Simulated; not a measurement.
# BiCl3: a trial structure relaxed, part 3 of 3

Where does BiCl3 go from the start given, TiAl3 (D0_22) type (I4/mmm, No. 139)?

DFT PBE, scalar-relativistic, plane waves, PAW. Earlier steps stand in the parts before.

**4. The relaxation**

input.yaml

```yaml
crystal:
  lattice:
    - [-2.3144899743, 2.3144899743, 4.0935073644]
    - [2.3144899743, -2.3144899743, 4.0935073644]
    - [2.3144899743, 2.3144899743, -4.0935073644]
  atoms:
    - { symbol: Bi, position: [0.0, 0.0, 0.0] }
    - { symbol: Cl, position: [0.5, 0.5, 0.0] }
    - { symbol: Cl, position: [0.25, 0.75, 0.5] }
    - { symbol: Cl, position: [0.75, 0.25, 0.5] }
basis:
  ecutwfc: 420
kpoints:
  mp_grid: { grid: [8, 8, 8] }
hamiltonian:
  xc: pbe
scf:
  occupations: { method: gaussian, width: 0.02 }
output:
  forces: true
  stress: true
  eigenvalues: true
relax:
  adjacent_minimum: "off"
  f_tol: 0.01
  max_steps: 80
  cell: { stress_tol: 0.05 }
```

Started as:

```
> dft run input.yaml --threads 1 --pin off --max-ram 2560MiB --backend cpu --events-out ev --progress --plain --runs-dir out
```

The program printed (excerpt; [...] marks lines left out):

```text
Warning: RAYON_NUM_THREADS=1 ignored (pool sized by the plan → 1); use --threads N
[...]
Pseudopotentials: kind: paw
Pseudopotential: Bi, paw, valence charge 15, recommended cutoff 420 eV (normal), Bi.paw
Pseudopotential: Cl, paw, valence charge 7, recommended cutoff 420 eV (normal), Cl.paw
Functional definition: PBE
[...]
Crystal: 4 atoms, lattice volume = 87.713 Å³
[...]
  cell:  # Å, volume = 87.6834 Å³
    - [-2.316867844357461, 2.316867844357461, 4.08371091102522]
    - [2.316867844357461, -2.316867844357461, 4.08371091102522]
    - [2.316867844357461, 2.316867844357461, -4.08371091102522]
  atoms:
    - { symbol: Bi, position: [-1.1136612687130405e-35, 1.1616627768260098e-35, 1.9502777533191862e-36] }
    - { symbol: Cl, position: [0.5000000000000001, 0.5000000000000001, -4.430164903517601e-37] }
    - { symbol: Cl, position: [0.25000000000000006, 0.75, 0.5] }
    - { symbol: Cl, position: [0.75, 0.25000000000000006, 0.5] }
```

Wall time 27 s (1 thread of Arm Neoverse V1, shared host); peak memory 0.41 GiB.

Relaxation path:

```
step  energy from step 1 (eV/cell)  largest force component (eV/Å)  pressure (GPa)  volume (Å³)
   1                        0.0000                          0.0000           -0.01        87.71
   2                       -0.0002                          0.0000            0.01        87.68
   3                       -0.0002                          0.0000            0.01        87.68
```

Step 1 is the start. Step 3 repeats the geometry before it on a plane-wave basis chosen anew for that cell, so its energy need not be comparable with the rows above.

Lengths and angles in the start's conventional setting:

|  | before | after | change |
| --- | --- | --- | --- |
| a (Å) | 4.629 | 4.634 | +0.1 % |
| b (Å) | 4.629 | 4.634 | +0.1 % |
| c (Å) | 8.187 | 8.167 | -0.2 % |
| volume (Å³/atom) | 21.93 | 21.92 | 0.0 % |
| shortest distance (Å) | 3.090 | 3.088 | 0.0 % |
| space group (0.01 Å) | I4/mmm | I4/mmm | same |

The run keeps the 16 symmetry operations of the start, so it could not have lowered the symmetry.

**5. Changed: dispersion d4, occupations.width 0.3, mixing.algorithm msr1, mixing.beta 0.5, mixing.ndim 16**

input.yaml

```yaml
crystal:
  lattice:
    - [-2.3168678444, 2.3168678444, 4.083710911]
    - [2.3168678444, -2.3168678444, 4.083710911]
    - [2.3168678444, 2.3168678444, -4.083710911]
  atoms:
    - { symbol: Bi, position: [0.0, 0.0, 0.0] }
    - { symbol: Cl, position: [0.5, 0.5, 0.0] }
    - { symbol: Cl, position: [0.25, 0.75, 0.5] }
    - { symbol: Cl, position: [0.75, 0.25, 0.5] }
basis:
  ecutwfc: 420
kpoints:
  mp_grid: { grid: [8, 8, 8] }
hamiltonian:
  xc: pbe
  dispersion: d4
scf:
  occupations: { method: gaussian, width: 0.3 }
  mixing: { algorithm: msr1, beta: 0.5, ndim: 16 }
output:
  forces: true
  eigenvalues: true
  stress: true
```

Started as:

```
> dft run input.yaml --threads 1 --pin off --max-ram 2560MiB --backend cpu --events-out ev --progress --plain --runs-dir out
```

The program printed (excerpt; [...] marks lines left out):

```text
Warning: RAYON_NUM_THREADS=1 ignored (pool sized by the plan → 1); use --threads N
[...]
[... 4 set-up lines as earlier in the session ...]
[...]
Crystal: 4 atoms, lattice volume = 87.683 Å³
[...]
  atom   1  Bi     0.00000000     0.00000000     0.00000000
  atom   2  Cl     0.00000000     0.00000000    -0.00000000
  atom   3  Cl     0.00000000    -0.00000000     0.00000000
  atom   4  Cl    -0.00000000     0.00000000    -0.00000000
[...]
--- Stress (GPa, compression-positive) ---
       -2.059479      -0.000000      -0.000000
       -0.000000      -2.059479       0.000000
       -0.000000       0.000000      -2.235954
  P = ⅓ Tr σ = -2.1183 GPa (-21.183 kbar)
--- Band table (eV; the first three rows and the last of 59) ---
[... band rows left out ...]
[...]
```

Wall time 8 s (1 thread of Arm Neoverse V1, shared host); peak memory 0.38 GiB.

```csv
run,ending,energy change,pressure (GPa),gap (eV),force (eV/Å),cycles,time
step 4,converged,0,0.0,0.91,0.00,-,27 s
variant,converged,-337.6 meV/atom (σ→0) (offset of the dispersion model),-2.1,0.91,0.00,7,8 s
```

Changing the dispersion term, smearing and mixing moves the energy by -337.6 meV/atom (σ→0 values), and the pressure goes from 0.0 to -2.1 GPa.

**6. Results**

What follows sums up all 3 parts. Changes of volume or cell count from the first structure of part 1.

Formation energies count from the elements, computed with the same settings in runs not shown here.

| quantity | value |
| --- | --- |
| cell (conventional) | a = 4.634 Å, b = 4.634 Å, c = 8.167 Å, α = 90.00°, β = 90.00°, γ = 90.00° |
| space group | I4/mmm (No. 139) |
| volume | 21.92 Å³/atom |
| gap on the mesh | 0.91 eV |
| formation energy from the elements | -0.530 eV/atom |

In words: The space group stayed I4/mmm, and from the first guess the volume went from 27.43 to 21.92 Å³/atom. With -0.53 eV/atom it lies under the elements, which doesn't yet make it stable against other compounds of them. These runs have no spin-orbit coupling; with Bi it would split and shift bands.

The gaps are Kohn-Sham values of a semilocal functional, not quasiparticle or optical gaps. Such gaps usually fall short of the measured ones; spin-orbit coupling, left out here, narrows gaps with Bi, so the two errors partly cancel.
